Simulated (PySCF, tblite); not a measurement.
# C7H14Se: geometry, infrared bands and NMR shifts

Wanted: the infrared bands and NMR shifts of C7H14Se (`C[C@@H]1CCC[Se]CC1`), by calculation.

Programs: tblite 0.8.0 and PySCF 2.14.0, with density-fitted response routines of our own. Each step states its level of theory. These are calculated values for one molecule in the gas phase, unless marked as measured. Atoms are numbered from 0 throughout.

**1. The starting structure**

22 atoms, charge 0, multiplicity 1; geometry from: force field or distance geometry start.

Bonds of the start (Å): C0–C1 1.53, C1–C2 1.57, C2–C3 1.54, C3–C4 1.52, C4–Se5 1.96, Se5–C6 1.95, C6–C7 1.53, C7–C1 1.55, C0–H8 1.11, C0–H9 1.10, C0–H10 1.12, C1–H11 1.10, C2–H12 1.11, C2–H13 1.11, C3–H14 1.11, C3–H15 1.09, C4–H16 1.11, C4–H17 1.10, C6–H18 1.12, C6–H19 1.11, C7–H20 1.12, C7–H21 1.12.

**2. Optimising the geometry with GFN2-xTB**

What the job is given:

```
{"job": {"kind": "relax", "xc": "GFN2-xTB", "basis": "xTB"}, "charge": 0, "multiplicity": 1}
C     -1.881600    -1.527400    -0.723300
C     -0.774400    -0.471900    -0.655500
C      0.414800    -1.001300     0.230600
C      1.789300    -0.645500    -0.364600
C      2.224200     0.793300    -0.110700
Se     1.111900     2.079600    -1.093900
C     -0.335000     1.953200     0.206300
C     -1.354100     0.868700    -0.138200
H     -2.270800    -1.763300     0.294100
H     -1.514700    -2.460400    -1.183600
H     -2.731800    -1.150800    -1.349000
H     -0.424400    -0.331600    -1.690200
H      0.356200    -2.106500     0.296900
H      0.325000    -0.638000     1.272700
H      2.538100    -1.302000     0.135500
H      1.822000    -0.883000    -1.430600
H      3.267100     0.916400    -0.483800
H      2.234100     1.019300     0.968200
H      0.067500     1.780200     1.235000
H     -0.849700     2.933000     0.244500
H     -1.988300     0.689300     0.764400
H     -2.036000     1.268200    -0.929100
```

The run is started by

```console
$ OMP_NUM_THREADS=1 python probes_run.py task.json out
```

This one command runs all jobs of the session in turn.

The log of the run:

```text
step      E/eV     max force
  0    -688.43801    1.032
  1    -688.54403    0.554
  2    -688.58876    0.415
  3    -688.60567    0.294
  4    -688.61584    0.180
  5    -688.62159    0.165
  6    -688.62697    0.167
  7    -688.62971    0.142
  8    -688.63121    0.072
  9    -688.63216    0.074
 10    -688.63306    0.075
 11    -688.63386    0.107
 12    -688.63456    0.099
 13    -688.63513    0.057
 14    -688.63561    0.049
 15    -688.63604    0.063
 16    -688.63645    0.056
 17    -688.63683    0.040
 18    -688.63712    0.039
 19    -688.63736    0.040
 20    -688.63761    0.042
 21    -688.63793    0.047
 22    -688.63830    0.041
 23    -688.63862    0.033
 24    -688.63889    0.035
 25    -688.63918    0.038
 26    -688.63952    0.041
 27    -688.63983    0.036
 28    -688.64005    0.029
 29    -688.64022    0.030
 30    -688.64042    0.039
 31    -688.64066    0.038
 32    -688.64086    0.034
 33    -688.64101    0.024
 34    -688.64115    0.026
 35    -688.64135    0.037
 36    -688.64162    0.038
 37    -688.64187    0.031
 38    -688.64207    0.031
 39    -688.64223    0.035
 40    -688.64241    0.033
 41    -688.64262    0.035
 42    -688.64279    0.036
 43    -688.64291    0.028
 44    -688.64300    0.027
 45    -688.64306    0.015
 46    -688.64309    0.012
 47    -688.64312    0.012
 48    -688.64314    0.012
 49    -688.64316    0.011
 50    -688.64318    0.009
```

Along the way: (not every step is listed)

```
step  energy from step 0 (eV)  largest force (eV/Å)
   0                   0.0000                1.0322
   1                  -0.1060                0.5544
   2                  -0.1508                0.4153
   3                  -0.1677                0.2940
   4                  -0.1778                0.1804
   5                  -0.1836                0.1655
   6                  -0.1890                0.1670
   7                  -0.1917                0.1422
   8                  -0.1932                0.0723
  11                  -0.1959                0.1067
  14                  -0.1976                0.0488
  17                  -0.1988                0.0399
  20                  -0.1996                0.0423
  23                  -0.2006                0.0328
  26                  -0.2015                0.0415
  29                  -0.2022                0.0297
  32                  -0.2029                0.0344
  35                  -0.2033                0.0367
  38                  -0.2041                0.0314
  41                  -0.2046                0.0350
  44                  -0.2050                0.0273
  45                  -0.2051                0.0152
  46                  -0.2051                0.0117
  47                  -0.2051                0.0117
  48                  -0.2051                0.0124
  49                  -0.2052                0.0114
  50                  -0.2052                0.0094
```

Distances of close pairs at the start and the end, largest changes first:

```csv
bond,before (Å),after (Å),change (Å)
C1–C2,1.575,1.538,-0.036
C0–H10,1.121,1.088,-0.033
C6–H18,1.118,1.092,-0.027
C0–H8,1.115,1.088,-0.026
C7–H21,1.118,1.093,-0.026
C7–H20,1.118,1.094,-0.023
C4–H16,1.114,1.092,-0.023
Se5–C6,1.949,1.970,+0.020
```

The final coordinates are the input of the step that follows.

**3. Infrared spectrum with GFN2-xTB**

What the job is given:

```
{"job": {"kind": "ir", "xc": "GFN2-xTB", "basis": "xTB"}, "charge": 0, "multiplicity": 1}
C     -1.850978    -1.509482    -0.772431
C     -0.758442    -0.452301    -0.620357
C      0.388742    -0.977495     0.259911
C      1.777444    -0.688759    -0.315919
C      2.247290     0.748297    -0.167713
Se     1.110999     2.103555    -1.039104
C     -0.391513     1.951935     0.225452
C     -1.385668     0.845919    -0.100659
H     -2.251719    -1.786379     0.200950
H     -1.455258    -2.403207    -1.249364
H     -2.667673    -1.131270    -1.383374
H     -0.355633    -0.243182    -1.618177
H      0.290907    -2.061583     0.347599
H      0.314619    -0.568098     1.269171
H      2.510167    -1.320312     0.196517
H      1.787538    -0.966203    -1.372560
H      3.233799     0.872428    -0.619046
H      2.305040     1.037990     0.884356
H      0.074932     1.803421     1.201038
H     -0.887902     2.923719     0.226972
H     -1.964608     0.634509     0.803715
H     -2.082493     1.205885    -0.861258
```

The log of the run:

```text
mode    cm-1     km/mol
  1      98.2      0.58
  2     149.8      0.51
  3     186.8      0.28
  4     204.0      0.25
  5     238.3      0.12
  6     265.2      1.26
  7     302.7      0.57
  8     357.1      0.32
  9     411.4      1.55
 10     454.0      0.90
 11     505.3      2.43
 12     546.7      6.95
 13     573.2      4.68
 14     740.6      2.34
 15     806.3     19.82
 16     840.1      4.57
 17     883.8      6.84
 18     924.9      0.78
 19     946.1      0.64
 20     971.9      3.14
 21    1004.4      2.97
 22    1045.7      3.02
 23    1067.9      1.71
 24    1092.2      0.11
 25    1114.1      3.60
 26    1128.0      0.21
 27    1151.9      3.80
 28    1176.4      2.16
 29    1198.0      3.09
 30    1206.1     12.06
 31    1239.5     12.40
 32    1255.4     24.13
 33    1267.6     26.05
 34    1294.6      0.53
 35    1325.1      2.77
 36    1349.3      1.37
 37    1351.0      1.14
 38    1368.2      0.38
 39    1416.5      1.24
 40    1427.8      0.75
 41    1435.4      3.00
 42    1480.1      2.06
 43    1482.5      0.95
 44    1494.9      2.21
 45    1505.4      1.39
 46    1509.8      1.87
 47    2919.2     23.85
 48    2938.3     15.30
 49    2943.7     36.93
 50    2944.1     42.11
 51    2953.5     31.76
 52    2965.1     21.79
 53    2968.3      5.01
 54    2969.8     30.78
 55    2978.0     44.95
 56    2980.0     54.56
 57    2989.6     56.58
 58    3024.5     51.58
 59    3031.2     44.57
 60    3038.0     29.69
```

Which atoms move in the most intense modes:

```csv
cm⁻¹,km/mol,atoms
2944,36.9,"H14 35 %, H20 29 %, H17 19 %"
2944,42.1,"H20 35 %, H14 30 %, H18 14 %"
2954,31.8,"H18 60 %, H20 23 %"
2978,45.0,"H21 59 %, H19 27 %"
2980,54.6,"H15 56 %, H12 22 %"
2990,56.6,"H13 56 %, H12 33 %"
3024,51.6,H8 85 %
3031,44.6,"H10 50 %, H9 41 %"
```

**4. Shielding tensors: PBE0/pcSseg-1**

Same as in step 3 but for these lines:

```diff
@@ -1,2 +1,2 @@
-{"job": {"kind": "ir", "xc": "GFN2-xTB", "basis": "xTB"}, "charge": 0, "multiplicity": 1}
+{"job": {"kind": "nmr", "xc": "PBE0", "basis": "pcSseg-1"}, "charge": 0, "multiplicity": 1}
 C     -1.850978    -1.509482    -0.772431
```

With the program's defaults for keys left out, this is: GIAO PBE0/pcSseg-1 NMR shielding, non-relativistic, gas phase.

The log of the run:

```text
coarse grid: 78200 points
cycle   1  E = -2675.7626476924  dE = -2.479e-01  |g| = 7.605e-01  |ddm| = 4.235e+00
cycle   2  E = -2675.7560977644  dE =  6.550e-03  |g| = 5.877e-01  |ddm| = 8.451e-01
cycle   3  E = -2675.8111988141  dE = -5.510e-02  |g| = 1.603e-01  |ddm| = 6.208e-01
cycle   4  E = -2675.8175043851  dE = -6.306e-03  |g| = 3.875e-02  |ddm| = 2.192e-01
cycle   5  E = -2675.8178820427  dE = -3.777e-04  |g| = 1.003e-02  |ddm| = 4.670e-02
cycle   6  E = -2675.8179054827  dE = -2.344e-05  |g| = 1.548e-03  |ddm| = 1.002e-02
cycle   7  E = -2675.8179059064  dE = -4.237e-07  |g| = 6.657e-04  |ddm| = 1.958e-03
final grid: 166744 points
cycle   8  E = -2675.8179411677  dE = -1.444e-07  |g| = 8.529e-04  |ddm| = 3.805e-03
cycle   9  E = -2675.8179410405  dE =  1.272e-07  |g| = 1.136e-03  |ddm| = 1.734e-03
cycle  10  E = -2675.8179413390  dE = -2.984e-07  |g| = 7.261e-05  |ddm| = 1.015e-03
cycle  11  E = -2675.8179413401  dE = -1.171e-09  |g| = 1.499e-05  |ddm| = 7.559e-05
cycle  12  E = -2675.8179413402  dE = -5.366e-11  |g| = 5.507e-06  |ddm| = 2.297e-05
converged SCF energy = -2675.8179413402

GIAO shielding tensors (ppm)
atom      isotropic    diamagn.    paramagn.     s11        s22        s33       span
  0 C      160.725     245.231     -84.506    137.856    158.286    186.034     48.178
  1 C      149.866     246.274     -96.408    143.011    145.392    161.195     18.184
  2 C      149.515     246.776     -97.261    132.121    149.645    166.779     34.658
  3 C      149.756     245.655     -95.899    146.344    148.315    154.609      8.265
  4 C      145.123     245.409    -100.286    138.365    139.468    157.535     19.170
  5 Se    1610.712    2997.999   -1387.287   1360.994   1441.999   2029.143    668.149
  6 C      148.514     245.979     -97.465    129.626    144.883    171.034     41.408
  7 C      145.134     246.544    -101.410    126.520    150.430    158.452     31.932
  8 H       30.818      29.847       0.971     27.106     28.586     36.762      9.656
  9 H       30.553      29.488       1.065     25.846     28.351     37.463     11.617
 10 H       30.728      29.040       1.688     25.767     28.385     38.033     12.265
 11 H       29.157      32.121      -2.964     24.336     30.194     32.941      8.605
 12 H       30.296      32.364      -2.067     23.930     30.777     36.182     12.252
 13 H       30.563      32.187      -1.624     28.316     29.100     34.273      5.957
 14 H       29.550      29.237       0.313     23.467     28.086     37.097     13.631
 15 H       30.104      30.438      -0.334     26.114     28.655     35.542      9.427
 16 H       29.002      28.528       0.475     22.338     27.496     37.172     14.834
 17 H       29.302      29.284       0.018     22.988     28.211     36.708     13.721
 18 H       29.170      30.301      -1.131     24.099     27.911     35.500     11.401
 19 H       28.722      29.044      -0.322     21.533     27.720     36.913     15.379
 20 H       30.300      31.331      -1.031     25.244     29.536     36.120     10.876
 21 H       29.936      31.218      -1.283     24.544     29.402     35.861     11.316
```

It took 56 s on 1 thread of Arm Neoverse V1, shared host; peak memory 1.1 GiB.

Shifts follow as δ = σ(reference) − σ, with reference shieldings (ppm) from runs at the same level and on the same kind of geometry: 1H TMS 31.72, 13C TMS 186.9, 77Se Me2Se 1758. The references are single molecules in the gas phase. Atoms listed in one row are averaged.

| atoms | environment | σ (ppm) | δ (ppm) |
| --- | --- | --- | --- |
| C4 | sp3 CH2 bonded to Se | 145.1 | 41.8 |
| C7 | sp3 CH2 in a ring | 145.1 | 41.8 |
| C6 | sp3 CH2 bonded to Se | 148.5 | 38.4 |
| C2 | sp3 CH2 in a ring | 149.5 | 37.4 |
| C3 | sp3 CH2 in a ring | 149.8 | 37.2 |
| C1 | sp3 CH in a ring | 149.9 | 37.1 |
| C0 | methyl carbon | 160.7 | 26.2 |
| H19 | hydrogen on an sp3 CH2 bonded to Se | 28.72 | 3.00 |
| H16 | hydrogen on an sp3 CH2 bonded to Se | 29.00 | 2.71 |
| H11 | hydrogen on an sp3 CH in a ring | 29.16 | 2.56 |
| H18 | hydrogen on an sp3 CH2 bonded to Se | 29.17 | 2.55 |
| H17 | hydrogen on an sp3 CH2 bonded to Se | 29.30 | 2.41 |
| H14 | hydrogen on an sp3 CH2 in a ring | 29.55 | 2.17 |
| H21 | hydrogen on an sp3 CH2 in a ring | 29.94 | 1.78 |
| H15 | hydrogen on an sp3 CH2 in a ring | 30.10 | 1.61 |
| H12 | hydrogen on an sp3 CH2 in a ring | 30.30 | 1.42 |
| H20 | hydrogen on an sp3 CH2 in a ring | 30.30 | 1.42 |
| H13 | hydrogen on an sp3 CH2 in a ring | 30.56 | 1.15 |
| H8, H9, H10 | hydrogen on a methyl carbon | 30.70 | 1.02 |
| Se5 | selenium bonded to 2 C, in a 7-membered ring | 1611 | 148 |

Charges from the same density, by scheme (e):

```csv
atoms,Mulliken,IAO,Hirshfeld,ESP fit
C0,-0.19,-0.41,-0.12,-0.61
C1,-0.38,-0.10,-0.03,0.42
C2,-0.17,-0.26,-0.07,-0.33
C3,-0.19,-0.25,-0.07,0.28
C4,-0.28,-0.36,-0.08,-0.38
Se5,-0.13,0.09,0.03,-0.17
C6,-0.28,-0.36,-0.08,-0.36
C7,-0.13,-0.25,-0.08,0.07
```

Mayer bond orders: C0–C1 1.06, C1–C2 0.95, C2–C3 1.05, C3–C4 1.01, C4–Se5 1.02, Se5–C6 1.03, C6–C7 1.01, C7–C1 1.01.

Ring of atoms C1, C2, C3, C4, Se5, C6, C7: NICS(0) -3.5, NICS(1) -2.9, NICS(1)zz 4.2 ppm (means of both faces).

**5. Summary of results**

| quantity | value |
| --- | --- |
| strongest single infrared mode (GFN2-xTB) | 2990 cm⁻¹, 57 km/mol |
| zero-point energy (GFN2-xTB) | 122.1 kcal/mol |
| 13C shifts against TMS (PBE0/pcSseg-1) | 41.8, 41.8, 38.4, 37.4, 37.2, 37.1, 26.2 ppm |
| 1H shifts against TMS (PBE0/pcSseg-1, means over atoms taken as alike) | 3.00, 2.71, 2.56, 2.55, 2.41, 2.17, 1.78, 1.61, 1.42, 1.42, 1.15, 1.02 ppm |
| 77Se shifts against Me2Se (PBE0/pcSseg-1) | 148 ppm |

Relaxing lowered the energy by 0.205 eV in 50 steps; the close pair that moved most is C1–C2, from 1.575 to 1.538 Å. All 60 modes are real, so the xTB geometry is a minimum. The strongest single mode, at 2990 cm⁻¹, moves mainly H13 and H12. Unscaled tight-binding wavenumbers are off by several per cent, some by more. Its intensities can rank the bands wrongly. At PBE0/pcSseg-1: Shielding is most anisotropic at Se5 (span 668 ppm, paramagnetic term -1387 ppm). Spin-orbit coupling is left out, which matters for shieldings and couplings at and beside the heavy atoms.
